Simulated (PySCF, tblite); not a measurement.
# C₆H₄BF₂Se−: geometry, infrared bands and NMR shifts

What infrared bands and NMR shifts should C₆H₄BF₂Se− (`FB(F)c1cccc([Se-])c1`) show?

Computed with tblite 0.8.0 and PySCF 2.14.0, with density-fitted response routines of our own, on a single molecule in the gas phase. Atoms are numbered from 0 throughout.

## 1. Starting geometry

14 atoms, charge -1, multiplicity 1; geometry from: force field or distance geometry start.

Bonds of the start (Å): F0–B1 1.47, B1–F2 1.47, B1–C3 1.55, C3–C4 1.39, C4–C5 1.38, C5–C6 1.38, C6–C7 1.38, C7–Se8 2.10, C7–C9 1.37, C9–C3 1.38, C4–H10 1.08, C5–H11 1.08, C6–H12 1.09, C9–H13 1.08.

## 2. Optimising the geometry with GFN2-xTB

Job settings and geometry (Å):

```
{"job": {"kind": "relax", "xc": "GFN2-xTB", "basis": "xTB"}, "charge": -1, "multiplicity": 1}
F      2.940800     1.220700     1.130300
B      2.306200     0.700000    -0.093200
F      3.276000     0.122800    -1.033000
C      0.833000     0.211200    -0.045800
C      0.479300    -1.123800     0.115800
C     -0.835100    -1.552600     0.146000
C     -1.810800    -0.585100     0.031700
C     -1.448300     0.741900    -0.105900
Se    -3.004500     2.147400    -0.275700
C     -0.148700     1.169500    -0.146400
H      1.285400    -1.838800     0.191100
H     -1.127600    -2.585300     0.263300
H     -2.865200    -0.840500     0.067600
H      0.118800     2.212100    -0.268100
```

Started as:

```console
$ OMP_NUM_THREADS=1 python probes_run.py task.json out
```

The driver reads the jobs from task.json and runs them one after another.

Standard output:

```text
step      E/eV     max force
  0    -790.73237    3.672
  1    -791.35877    2.338
  2    -791.58827    4.312
  3    -791.78099    0.822
  4    -791.82361    0.468
  5    -791.85585    0.255
  6    -791.85895    0.131
  7    -791.86217    0.144
  8    -791.86373    0.150
  9    -791.86800    0.156
 10    -791.87112    0.152
 11    -791.87347    0.127
 12    -791.87499    0.118
 13    -791.87684    0.139
 14    -791.87945    0.165
 15    -791.88319    0.206
 16    -791.88857    0.238
 17    -791.89720    0.317
 18    -791.91065    0.493
 19    -791.92773    0.423
 20    -791.94292    0.289
 21    -791.93926    1.014
 22    -791.95536    0.566
 23    -791.96550    0.223
 24    -791.97151    0.194
 25    -791.98250    0.440
 26    -791.98701    0.250
 27    -791.99276    0.176
 28    -791.99889    0.194
 29    -792.00614    0.156
 30    -792.01097    0.176
 31    -792.01470    0.293
 32    -792.02049    0.187
 33    -792.02618    0.158
 34    -792.03214    0.148
 35    -792.03486    0.161
 36    -792.03860    0.237
 37    -792.04295    0.245
 38    -792.04784    0.257
 39    -792.05378    0.131
 40    -792.05679    0.130
 41    -792.05870    0.111
 42    -792.06038    0.107
 43    -792.06166    0.088
 44    -792.06282    0.090
 45    -792.06371    0.109
 46    -792.06437    0.058
 47    -792.06494    0.050
 48    -792.06535    0.066
 49    -792.06574    0.064
 50    -792.06618    0.072
 51    -792.06667    0.068
 52    -792.06713    0.053
 53    -792.06743    0.041
 54    -792.06760    0.033
 55    -792.06778    0.030
 56    -792.06801    0.035
 57    -792.06821    0.033
 58    -792.06834    0.023
 59    -792.06841    0.018
 60    -792.06849    0.021
 61    -792.06858    0.027
 62    -792.06868    0.028
 63    -792.06879    0.030
 64    -792.06891    0.032
 65    -792.06905    0.024
 66    -792.06915    0.024
 67    -792.06920    0.017
 68    -792.06923    0.016
 69    -792.06925    0.015
 70    -792.06928    0.013
 71    -792.06930    0.013
 72    -792.06932    0.011
 73    -792.06933    0.009
```

Relaxation path: (not every step is listed)

```
step  energy from step 0 (eV)  largest force (eV/Å)
   0                   0.0000                3.6718
   1                  -0.6264                2.3385
   2                  -0.8559                4.3115
   3                  -1.0486                0.8216
   4                  -1.0912                0.4682
   5                  -1.1235                0.2548
   6                  -1.1266                0.1308
   7                  -1.1298                0.1443
   8                  -1.1314                0.1496
  14                  -1.1471                0.1654
  20                  -1.2106                0.2888
  26                  -1.2546                0.2498
  32                  -1.2881                0.1867
  38                  -1.3155                0.2571
  44                  -1.3305                0.0902
  50                  -1.3338                0.0721
  56                  -1.3356                0.0351
  62                  -1.3363                0.0279
  68                  -1.3369                0.0157
  69                  -1.3369                0.0150
  70                  -1.3369                0.0128
  71                  -1.3369                0.0132
  72                  -1.3370                0.0112
  73                  -1.3370                0.0085
```

Close pairs (by a distance rule), those that changed most:

| bond | before (Å) | after (Å) | change (Å) |
| --- | --- | --- | --- |
| C7–Se8 | 2.104 | 1.872 | -0.232 |
| F0–B1 | 1.473 | 1.330 | -0.143 |
| B1–F2 | 1.469 | 1.338 | -0.131 |
| C3–C9 | 1.376 | 1.398 | +0.022 |
| C7–C9 | 1.369 | 1.391 | +0.022 |
| B1–C3 | 1.553 | 1.535 | -0.018 |
| C3–C4 | 1.390 | 1.406 | +0.015 |
| C6–C7 | 1.382 | 1.395 | +0.013 |

The end geometry stands in the next job.

## 3. Vibrational analysis with GFN2-xTB

Job settings and geometry (Å):

```
{"job": {"kind": "ir", "xc": "GFN2-xTB", "basis": "xTB"}, "charge": -1, "multiplicity": 1}
F      2.789757     1.846331    -0.021059
B      2.336369     0.595642    -0.012829
F      3.339731    -0.289070    -0.013973
C      0.855590     0.191042    -0.005143
C      0.488869    -1.166148     0.012597
C     -0.844677    -1.526753     0.019644
C     -1.832642    -0.561204     0.006956
C     -1.502501     0.794115    -0.009874
Se    -2.844111     2.099164    -0.025893
C     -0.158761     1.152804    -0.015128
H      1.263469    -1.921043     0.023297
H     -1.118785    -2.574966     0.035193
H     -2.876425    -0.841477     0.011210
H      0.103439     2.201090    -0.027163
```

Standard output:

```text
mode    cm-1     km/mol
  1      51.0      1.02
  2      92.6      1.80
  3     109.5      2.23
  4     157.7      1.68
  5     217.5      0.53
  6     287.1      2.36
  7     322.8      6.08
  8     366.5      4.74
  9     417.1      1.57
 10     420.4     10.06
 11     521.6     17.81
 12     576.0     82.69
 13     632.3      9.27
 14     652.6     16.41
 15     750.5     44.04
 16     767.5      7.61
 17     859.9      1.39
 18     889.2      0.01
 19     919.5      0.11
 20     965.0      5.73
 21    1085.6     48.51
 22    1096.0     75.13
 23    1127.5      6.56
 24    1188.1    345.89
 25    1191.0     30.33
 26    1262.2    104.56
 27    1296.0    759.31
 28    1339.5      2.27
 29    1386.0     51.00
 30    1447.9     76.96
 31    1539.8    168.55
 32    1558.4     48.26
 33    3029.7     75.34
 34    3058.9     91.94
 35    3078.4     33.05
 36    3081.1     12.03
```

The strongest bands and the atoms that carry them (share of the mass-weighted mode):

```csv
cm⁻¹,km/mol,atoms
576,82.7,"B1 49 %, C7 19 %, C3 13 %"
1188,345.9,"B1 66 %, F2 11 %, F0 11 %"
1262,104.6,"H13 46 %, H12 12 %"
1296,759.3,"B1 48 %, C3 18 %"
1448,77.0,"C5 22 %, C3 15 %, C9 12 %, H11 11 %"
1540,168.6,"C6 35 %, C4 17 %, C3 15 %, C5 12 %"
3030,75.3,H11 86 %
3059,91.9,H10 86 %
```

## 4. Nuclear shieldings: PBE0/pcSseg-1

The job, as its differences from that of step 3:

```diff
@@ -1,2 +1,2 @@
-{"job": {"kind": "ir", "xc": "GFN2-xTB", "basis": "xTB"}, "charge": -1, "multiplicity": 1}
+{"job": {"kind": "nmr", "xc": "PBE0", "basis": "pcSseg-1"}, "charge": -1, "multiplicity": 1}
 F      2.789757     1.846331    -0.021059
```

Method: GIAO PBE0/pcSseg-1 NMR shielding, non-relativistic, gas phase.

Standard output:

```text
coarse grid: 64080 points
cycle   1  E = -2856.1368495665  dE =  5.668e-01  |g| = 9.014e-01  |ddm| = 4.077e+00
cycle   2  E = -2856.1056542928  dE =  3.120e-02  |g| = 9.053e-01  |ddm| = 2.064e+00
cycle   3  E = -2856.2391455580  dE = -1.335e-01  |g| = 2.509e-01  |ddm| = 1.153e+00
cycle   4  E = -2856.2486257438  dE = -9.480e-03  |g| = 9.244e-02  |ddm| = 2.777e-01
cycle   5  E = -2856.2507256166  dE = -2.100e-03  |g| = 2.878e-02  |ddm| = 1.259e-01
cycle   6  E = -2856.2509367915  dE = -2.112e-04  |g| = 7.286e-03  |ddm| = 4.277e-02
cycle   7  E = -2856.2509495725  dE = -1.278e-05  |g| = 2.057e-03  |ddm| = 1.029e-02
cycle   8  E = -2856.2509508279  dE = -1.255e-06  |g| = 9.026e-04  |ddm| = 4.594e-03
final grid: 136232 points
cycle   9  E = -2856.2508045539  dE =  2.213e-07  |g| = 1.421e-03  |ddm| = 4.129e-03
cycle  10  E = -2856.2508035939  dE =  9.600e-07  |g| = 2.358e-03  |ddm| = 5.004e-03
cycle  11  E = -2856.2508050685  dE = -1.475e-06  |g| = 1.958e-04  |ddm| = 3.107e-03
cycle  12  E = -2856.2508050765  dE = -8.044e-09  |g| = 2.806e-05  |ddm| = 2.071e-04
cycle  13  E = -2856.2508050768  dE = -2.178e-10  |g| = 1.347e-05  |ddm| = 5.229e-05
converged SCF energy = -2856.2508050768

GIAO shielding tensors (ppm)
atom      isotropic    diamagn.    paramagn.     s11        s22        s33       span
  0 F      272.462     468.576    -196.115    122.084    314.773    380.528    258.444
  1 B       74.141     195.845    -121.704     53.292     77.077     92.053     38.760
  2 F      272.111     469.084    -196.973    120.366    317.159    378.807    258.441
  3 C       65.982     256.458    -190.475    -26.097     42.709    181.334    207.431
  4 C       63.208     252.039    -188.831    -42.188     58.563    173.249    215.437
  5 C       59.988     254.406    -194.418    -49.128     61.089    168.003    217.131
  6 C       39.367     248.304    -208.936    -68.108     49.621    136.590    204.698
  7 C        2.733     253.555    -250.822    -97.301    -58.451    163.949    261.250
  8 Se    1424.072    3001.325   -1577.253   1107.746   1200.815   1963.655    855.909
  9 C       36.878     247.689    -210.811    -68.854     39.471    140.015    208.869
 10 H       25.200      32.633      -7.434     22.150     24.660     28.790      6.640
 11 H       25.404      31.273      -5.869     22.460     25.758     27.993      5.534
 12 H       23.455      31.266      -7.811     19.635     21.443     29.286      9.651
 13 H       23.401      31.729      -8.328     18.747     20.166     31.291     12.544
```

It took 44 s on 1 thread of Arm Neoverse V1, shared host; peak memory 0.98 GiB.

Shifts follow as δ = σ(reference) − σ, with reference shieldings (ppm) from runs at the same level and on the same kind of geometry: 1H TMS 31.72, 13C TMS 186.9, 19F CFCl3 170.9, 11B BF3·OEt2 100.1, 77Se Me2Se 1758. The references are single molecules in the gas phase, so shifts against H2O, NH3, PH3, H3PO4 or CFCl3 are not on the usual liquid scales and can be off by tens of ppm. Atoms listed in one row are averaged.

```csv
atoms,environment,σ (ppm),δ (ppm)
C7,substituted aromatic carbon,2.7,184.2
C9,aromatic CH,36.9,150.0
C6,aromatic CH,39.4,147.6
C5,aromatic CH,60.0,126.9
C4,aromatic CH,63.2,123.7
C3,substituted aromatic carbon,66.0,120.9
H13,hydrogen on an aromatic CH,23.40,8.32
H12,hydrogen on an aromatic CH,23.45,8.26
H10,hydrogen on an aromatic CH,25.20,6.52
H11,hydrogen on an aromatic CH,25.40,6.31
"F0, F2",fluorine bonded to B,272.3,-101.3
B1,"boron bonded to C, 2 F",74.1,25.9
Se8,selenium bonded to C,1424,334
```

Charges from the same density, by scheme (e):

```
 atoms  Mulliken    IAO  Hirshfeld  ESP fit
F0, F2     -0.32  -0.34      -0.16    -0.32
    B1      0.74   0.68       0.27     0.69
    C3     -0.30  -0.22      -0.12    -0.44
    C4     -0.12  -0.19      -0.09    -0.07
    C5     -0.08  -0.17      -0.08    -0.39
    C6      0.01  -0.15      -0.07     0.32
    C7     -0.26  -0.11      -0.05    -0.43
   Se8     -0.55  -0.58      -0.55    -0.63
    C9      0.03  -0.13      -0.07     0.36
```

Mayer bond orders: F0–B1 1.09, B1–F2 1.07, B1–C3 1.01, C3–C4 1.34, C4–C5 1.42, C5–C6 1.42, C6–C7 1.32, C7–Se8 1.13, C7–C9 1.32, C9–C3 1.38.

Ring of atoms C3, C4, C5, C6, C7, C9: NICS(0) -3.6, NICS(1) -7.6, NICS(1)zz -16.9 ppm (means of both faces).

## 5. Summary of results

```
                                                                 quantity                                         value
                                strongest single infrared mode (GFN2-xTB)                         1296 cm⁻¹, 759 km/mol
                                             zero-point energy (GFN2-xTB)                                 54.0 kcal/mol
                                   13C shifts against TMS (PBE0/pcSseg-1)  184.2, 150.0, 147.6, 126.9, 123.7, 120.9 ppm
                                    1H shifts against TMS (PBE0/pcSseg-1)                    8.32, 8.26, 6.52, 6.31 ppm
19F shifts against CFCl3 (PBE0/pcSseg-1, means over atoms taken as alike)                                    -101.3 ppm
                              11B shifts against BF3·OEt2 (PBE0/pcSseg-1)                                      25.9 ppm
                                77Se shifts against Me2Se (PBE0/pcSseg-1)                                       334 ppm
```

What this shows: Over 73 steps the energy fell by 1.337 eV; of the close pairs, C7–Se8 changed most, 2.104 to 1.872 Å. All 36 modes are real, so the xTB geometry is a minimum. GFN2-xTB is a fitted tight-binding method: band positions and strengths are rough. Its intensities can rank the bands wrongly. At PBE0/pcSseg-1: The widest tensor belongs to Se8: span 856 ppm, with a paramagnetic part of -1577 ppm. NICS(1)zz of -17 ppm above the planar ring from C3 marks a diatropic (aromatic) ring current. Spin-orbit coupling is left out, which matters for shieldings and couplings at and beside the heavy atoms.
